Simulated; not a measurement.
**C4H7NOS: geometry at several levels**

Aim: geometry at several levels, for C4H7NOS, with the cost of each level.

Computed with an electronic-structure code (the levels named in each step, unless a step's input says otherwise).

## 1. The structure to begin with

Bond lengths: C1–C2 1.488 Å, C2–C3 1.362 Å, C3–S4 1.721 Å, S4–C5 1.729 Å, C2–N6 1.363 Å, C5–N6 1.283 Å, C1–H8 1.089 Å, C1–H9 1.088 Å, C1–H10 1.086 Å, C3–H11 1.071 Å, C5–H12 1.072 Å, O7–H13 0.958 Å, O7–H14 0.971 Å. Angles (14 of 18 angles, heavy atoms first): C1–C2–C3 126.5°, C1–C2–N6 119.7°, C3–C2–N6 113.8°, C2–C3–S4 111.0°, C3–S4–C5 88.0°, S4–C5–N6 115.1°, C2–N6–C5 112.2°, C2–C1–H8 109.9°, C2–C1–H9 109.8°, C2–C1–H10 110.5°, C2–C3–H11 128.5°, S4–C3–H11 120.5°, S4–C5–H12 121.0°, N6–C5–H12 123.9°.

As a file:

```xyz
14

C     1.7224   -1.3308   -0.5310
C     0.6753   -0.4980    0.1196
C     0.3112   -0.5325    1.4312
S    -0.9352    0.6096    1.7550
C    -0.8769    1.0555    0.0851
N    -0.0172    0.4148   -0.6192
O     0.1821   -0.3776   -3.3859
H     2.5829   -0.7124   -0.7835
H     1.3366   -1.7527   -1.4564
H     2.0417   -2.1289    0.1330
H     0.6960   -1.1534    2.2144
H    -1.5243    1.8147   -0.3069
H     0.0207    0.3677   -3.9662
H     0.1164   -0.0381   -2.4789
```

## 2. A rough first relaxation, PBE-D4/def2-SVP

This run stands in another session on the same molecule. It ended at:

```xyz
14

C     1.6660   -1.2694   -0.6601
C     0.6443   -0.4578    0.0775
C     0.3633   -0.5040    1.4324
S    -0.8816    0.6270    1.8360
C    -0.9585    1.0942    0.1619
N    -0.1233    0.4564   -0.6219
O     0.0169   -0.4906   -3.3276
H     2.6029   -0.6870   -0.7948
H     1.2724   -1.5001   -1.6716
H     1.9211   -2.2001   -0.1199
H     0.8200   -1.1402    2.1994
H    -1.6714    1.8584   -0.1799
H     0.8174   -0.0326   -3.6454
H    -0.1577   -0.0162   -2.4759
```

## 3. Relaxation, HF/STO-3G

The input, input.yaml:

```yaml
crystal:
  periodic: [false, false, false]
  atoms:
    - { symbol: C, position_ang: [1.66603212, -1.26940882, -0.6601033] }
    - { symbol: C, position_ang: [0.64426563, -0.45783951, 0.0775371] }
    - { symbol: C, position_ang: [0.36326046, -0.50404709, 1.43243125] }
    - { symbol: S, position_ang: [-0.88162192, 0.62699294, 1.83603564] }
    - { symbol: C, position_ang: [-0.95853491, 1.09418751, 0.16188227] }
    - { symbol: "N", position_ang: [-0.1233381, 0.45637477, -0.62186841] }
    - { symbol: O, position_ang: [0.01690552, -0.49057031, -3.32758218] }
    - { symbol: H, position_ang: [2.60287351, -0.68695697, -0.79482686] }
    - { symbol: H, position_ang: [1.27242119, -1.50014462, -1.67155793] }
    - { symbol: H, position_ang: [1.92108131, -2.2000514, -0.11992751] }
    - { symbol: H, position_ang: [0.82004143, -1.14022618, 2.19937553] }
    - { symbol: H, position_ang: [-1.67139747, 1.85842816, -0.17990403] }
    - { symbol: H, position_ang: [0.81735907, -0.03261274, -3.64544321] }
    - { symbol: H, position_ang: [-0.15769785, -0.01618572, -2.47588836] }
basis:
  gaussian: { orbitals: STO-3G }
hamiltonian:
  xc: hf
relax:
  f_tol: 0.004
  max_steps: 150
```

On the command line:

```sh
> dft run input.yaml --threads 4 --pin off --max-ram 10240MiB --backend cpu --events-out ev --progress --plain --runs-dir out
```

The program printed:

```text
Warning: RAYON_NUM_THREADS=4 ignored (pool sized by the plan → 4); use --threads N
The last accepted step is kept in <dir> (removed where the run ends without a failure and the disk answers)
Engine: dft, aarch64-unknown-linux-gnu
Functional definition: HF
  exchange = exact_x
  correlation = 0
684 factors; integrals over basis functions are off by at most 9.7e-6 eV
mean field evaluation 1: about -18347.9586 eV, gradient 3.0e1 eV
mean field evaluation 2: about -18348.1985 eV, gradient 3.0e1 eV
mean field evaluation 4: about -18351.3452 eV, gradient 3.0e0 eV
mean field evaluation 8: about -18351.3902 eV, gradient 1.9e-1 eV
mean field -18351.39055241 eV, -674.4011637817 hartree, gradient 2.2e-5 eV, S^2 0.000000; 0 other end points of the search recorded, 0 dependent functions left out
the calculation of the forces begins
reference -18351.39055241 eV, -674.4011637817 hartree; 31, 31 occupied and 15, 15 virtual orbitals, 684 factors
relax step   1: F+E_penalty+E_count = -18351.39055241 eV  Δ(F+E_penalty+E_count) = +0.000e0 eV  max|allowed force component| = 4.322e0 eV/Å  Δτ_max = 0.0000 Å  (30 SCF iters, accepted)
these checks for a lower state are left out or cut short: starts, cluster_reference, orbital_swaps, neighbouring_geometries, increment
684 factors; integrals over basis functions are off by at most 1.0e-5 eV
mean field evaluation 16: about -18351.5881 eV, gradient 2.9e-1 eV
mean field -18351.58846062 eV, -674.4084367743 hartree, gradient 1.6e-5 eV, S^2 0.000000; 0 other end points of the search recorded, 0 dependent functions left out
the calculation of the forces begins
reference -18351.58846062 eV, -674.4084367743 hartree; 31, 31 occupied and 15, 15 virtual orbitals, 684 factors
relax step   2: F+E_penalty+E_count = -18351.58846062 eV  Δ(F+E_penalty+E_count) = -1.979e-1 eV  max|allowed force component| = 1.081e0 eV/Å  Δτ_max = 0.1941 Å  (35 SCF iters, accepted)
these checks for a lower state are left out or cut short: starts, cluster_reference, orbital_swaps, neighbouring_geometries, increment
684 factors; integrals over basis functions are off by at most 1.1e-5 eV
mean field -18351.59531840 eV, -674.4086887930 hartree, gradient 1.6e-5 eV, S^2 0.000000; 0 other end points of the search recorded, 0 dependent functions left out
the calculation of the forces begins
reference -18351.59531840 eV, -674.4086887930 hartree; 31, 31 occupied and 15, 15 virtual orbitals, 684 factors
relax step   3: F+E_penalty+E_count = -18351.59531840 eV  Δ(F+E_penalty+E_count) = -6.858e-3 eV  max|allowed force component| = 1.212e0 eV/Å  Δτ_max = 0.1739 Å  (34 SCF iters, accepted)
[... from here on, the SCF cycles and remarks between the steps are left out ...]
relax step   4: F+E_penalty+E_count = -18351.61883170 eV  Δ(F+E_penalty+E_count) = -2.351e-2 eV  max|allowed force component| = 4.035e-1 eV/Å  Δτ_max = 0.0977 Å  (27 SCF iters, accepted)
relax step   5: F+E_penalty+E_count = -18351.62522797 eV  Δ(F+E_penalty+E_count) = -6.396e-3 eV  max|allowed force component| = 9.290e-2 eV/Å  Δτ_max = 0.0727 Å  (27 SCF iters, accepted)
relax step   6: F+E_penalty+E_count = -18351.63062706 eV  Δ(F+E_penalty+E_count) = -5.399e-3 eV  max|allowed force component| = 1.386e-1 eV/Å  Δτ_max = 0.1378 Å  (28 SCF iters, accepted)
relax step   7: F+E_penalty+E_count = -18351.63209195 eV  Δ(F+E_penalty+E_count) = -1.465e-3 eV  max|allowed force component| = 4.864e-1 eV/Å  Δτ_max = 0.1125 Å  (35 SCF iters, accepted)
relax step   8: F+E_penalty+E_count = -18351.63580674 eV  Δ(F+E_penalty+E_count) = -3.715e-3 eV  max|allowed force component| = 9.427e-2 eV/Å  Δτ_max = 0.0262 Å  (28 SCF iters, accepted)
relax step   9: F+E_penalty+E_count = -18351.63807581 eV  Δ(F+E_penalty+E_count) = -2.269e-3 eV  max|allowed force component| = 5.102e-2 eV/Å  Δτ_max = 0.0657 Å  (27 SCF iters, accepted)
relax step  10: F+E_penalty+E_count = -18351.63826388 eV  Δ(F+E_penalty+E_count) = -1.881e-4 eV  max|allowed force component| = 1.930e-1 eV/Å  Δτ_max = 0.1552 Å  (35 SCF iters, accepted)
relax step  11: F+E_penalty+E_count = -18351.63983569 eV  Δ(F+E_penalty+E_count) = -1.572e-3 eV  max|allowed force component| = 9.908e-2 eV/Å  Δτ_max = 0.0193 Å  (28 SCF iters, accepted)
relax step  12: F+E_penalty+E_count = -18351.64117502 eV  Δ(F+E_penalty+E_count) = -1.339e-3 eV  max|allowed force component| = 2.853e-2 eV/Å  Δτ_max = 0.0190 Å  (28 SCF iters, accepted)
relax step  13: F+E_penalty+E_count = -18351.64156038 eV  Δ(F+E_penalty+E_count) = -3.854e-4 eV  max|allowed force component| = 2.201e-2 eV/Å  Δτ_max = 0.0316 Å  (29 SCF iters, accepted)
relax step  14: F+E_penalty+E_count = -18351.64190096 eV  Δ(F+E_penalty+E_count) = -3.406e-4 eV  max|allowed force component| = 6.557e-2 eV/Å  Δτ_max = 0.0639 Å  (27 SCF iters, accepted)
relax step  15: F+E_penalty+E_count = -18351.64219745 eV  Δ(F+E_penalty+E_count) = -2.965e-4 eV  max|allowed force component| = 3.988e-2 eV/Å  Δτ_max = 0.0087 Å  (30 SCF iters, accepted)
relax step  16: F+E_penalty+E_count = -18351.64256116 eV  Δ(F+E_penalty+E_count) = -3.637e-4 eV  max|allowed force component| = 2.016e-2 eV/Å  Δτ_max = 0.0323 Å  (28 SCF iters, accepted)
relax step  17: F+E_penalty+E_count = -18351.64275961 eV  Δ(F+E_penalty+E_count) = -1.984e-4 eV  max|allowed force component| = 2.588e-2 eV/Å  Δτ_max = 0.0437 Å  (28 SCF iters, accepted)
relax step  18: F+E_penalty+E_count = -18351.64281020 eV  Δ(F+E_penalty+E_count) = -5.059e-5 eV  max|allowed force component| = 2.145e-2 eV/Å  Δτ_max = 0.0097 Å  (29 SCF iters, accepted)
relax step  19: F+E_penalty+E_count = -18351.64277250 eV  Δ(F+E_penalty+E_count) = +3.770e-5 eV  max|allowed force component| = 1.918e-2 eV/Å  Δτ_max = 0.0095 Å  (29 SCF iters, rejected (line search))
relax step  20: F+E_penalty+E_count = -18351.64284771 eV  Δ(F+E_penalty+E_count) = -3.751e-5 eV  max|allowed force component| = 5.879e-3 eV/Å  Δτ_max = 0.0044 Å  (30 SCF iters, accepted)
relax step  21: F+E_penalty+E_count = -18351.64285139 eV  Δ(F+E_penalty+E_count) = -3.685e-6 eV  max|allowed force component| = 5.097e-3 eV/Å  Δτ_max = 0.0021 Å  (30 SCF iters, accepted)
these checks for a lower state are left out or cut short: starts, cluster_reference, orbital_swaps, neighbouring_geometries, increment
684 factors; integrals over basis functions are off by at most 1.2e-5 eV
mean field evaluation 160: about -18351.6429 eV, gradient 2.0e-4 eV
mean field -18351.64285389 eV, -674.4104356901 hartree, gradient 1.4e-5 eV, S^2 0.000000; 0 other end points of the search recorded, 0 dependent functions left out
the calculation of the forces begins
reference -18351.64285389 eV, -674.4104356901 hartree; 31, 31 occupied and 15, 15 virtual orbitals, 684 factors
relax step  22: F+E_penalty+E_count = -18351.64285389 eV  Δ(F+E_penalty+E_count) = -2.495e-6 eV  max|allowed force component| = 3.826e-3 eV/Å  Δτ_max = 0.0020 Å  (30 SCF iters, accepted)
684 factors; integrals over basis functions are off by at most 1.2e-5 eV
mean field -18351.64285389 eV, -674.4104356901 hartree, gradient 1.4e-5 eV, S^2 0.000000; 1 other end points of the search recorded, 0 dependent functions left out
the calculation of the forces begins
reference -18351.64285389 eV, -674.4104356901 hartree; 31, 31 occupied and 15, 15 virtual orbitals, 684 factors
Total energy: -18351.64285389 eV, -674.4104356901 hartree
Atom 0 at     1.727546    -1.498859    -0.445992 Å, force    -0.001434     0.000676     0.000975 eV/Å
Atom 1 at     0.687983    -0.582137     0.176455 Å, force    -0.000880     0.000621    -0.000486 eV/Å
Atom 2 at     0.415243    -0.428311     1.474219 Å, force     0.000147    -0.000060    -0.000183 eV/Å
Atom 3 at    -0.849777     0.723754     1.738151 Å, force    -0.000132    -0.001268    -0.001160 eV/Å
Atom 4 at    -0.936004     0.934353     0.022288 Å, force     0.001376     0.001302    -0.000015 eV/Å
Atom 5 at    -0.114328     0.228913    -0.694840 Å, force     0.000134    -0.001157     0.001019 eV/Å
Atom 6 at    -0.166059     0.063814    -3.650740 Å, force     0.001321     0.001691     0.003385 eV/Å
Atom 7 at     2.464996    -0.920607    -0.997945 Å, force     0.001806     0.001168    -0.001196 eV/Å
Atom 8 at     1.257368    -2.190826    -1.140870 Å, force    -0.000782    -0.000897    -0.000760 eV/Å
Atom 9 at     2.238604    -2.069622     0.322885 Å, force     0.000816    -0.000871     0.001228 eV/Å
Atom 10 at     0.893556    -0.935183     2.296306 Å, force    -0.000345     0.000584     0.000030 eV/Å
Atom 11 at    -1.645803     1.623297    -0.423675 Å, force    -0.000352    -0.000166     0.000502 eV/Å
Atom 12 at     0.553669     0.724050    -3.803904 Å, force    -0.001656    -0.001858     0.000487 eV/Å
Atom 13 at    -0.195343     0.065305    -2.662178 Å, force    -0.000021     0.000236    -0.003826 eV/Å
Dipole moment:     0.155463     0.158614     0.767027 e Å
```

Wall time 15 s (4 threads of Arm Neoverse V1, shared host); peak memory 0.14 GiB.

Step by step:

| step | energy from step 1 (eV) | largest force component (eV/Å) |
| --- | --- | --- |
| 1 | 0.0000 | 4.3222 |
| 2 | -0.1979 | 1.0805 |
| 3 | -0.2048 | 1.2124 |
| 4 | -0.2283 | 0.4035 |
| 5 | -0.2347 | 0.0929 |
| 6 | -0.2401 | 0.1386 |
| 7 | -0.2415 | 0.4864 |
| 8 | -0.2453 | 0.0943 |
| 9 | -0.2475 | 0.0510 |
| 10 | -0.2477 | 0.1930 |
| 11 | -0.2493 | 0.0991 |
| 12 | -0.2506 | 0.0285 |
| 13 | -0.2510 | 0.0220 |
| 14 | -0.2513 | 0.0656 |
| 15 | -0.2516 | 0.0399 |
| 16 | -0.2520 | 0.0202 |
| 17 | -0.2522 | 0.0259 |
| 18 | -0.2523 | 0.0215 |
| 19 | -0.2522 | 0.0192 |
| 20 | -0.2523 | 0.0059 |
| 21 | -0.2523 | 0.0051 |
| 22 | -0.2523 | 0.0038 |

Step 1 is the start. Step 19 was tried and not accepted.

Before: Bond lengths: C1–C2 1.499 Å, C2–C3 1.384 Å, C3–S4 1.730 Å, S4–C5 1.740 Å, C2–N6 1.384 Å, C5–N6 1.311 Å, C1–H8 1.111 Å, C1–H9 1.110 Å, C1–H10 1.106 Å, C3–H11 1.096 Å, C5–H12 1.100 Å, O7–H13 0.975 Å, O7–H14 0.990 Å. Angles (14 of 18 angles, heavy atoms first): C1–C2–C3 127.0°, C1–C2–N6 119.2°, C3–C2–N6 113.8°, C2–C3–S4 110.6°, C3–S4–C5 89.0°, S4–C5–N6 114.6°, C2–N6–C5 111.9°, C2–C1–H8 110.5°, C2–C1–H9 108.6°, C2–C1–H10 111.9°, C2–C3–H11 128.3°, S4–C3–H11 121.1°, S4–C5–H12 121.0°, N6–C5–H12 124.4°.

After: Bond lengths: C1–C2 1.519 Å, C2–C3 1.335 Å, C3–S4 1.731 Å, S4–C5 1.731 Å, C2–N6 1.435 Å, C5–N6 1.299 Å, C1–H8 1.088 Å, C1–H9 1.088 Å, C1–H10 1.085 Å, C3–H11 1.078 Å, C5–H12 1.085 Å, O7–H13 0.989 Å, O7–H14 0.989 Å. Angles (14 of 18 angles, heavy atoms first): C1–C2–C3 127.4°, C1–C2–N6 118.3°, C3–C2–N6 114.3°, C2–C3–S4 112.0°, C3–S4–C5 88.1°, S4–C5–N6 116.7°, C2–N6–C5 109.0°, C2–C1–H8 110.6°, C2–C1–H9 110.5°, C2–C1–H10 110.4°, C2–C3–H11 126.6°, S4–C3–H11 121.4°, S4–C5–H12 121.1°, N6–C5–H12 122.1°.

(Continued in part 2 of 3.)
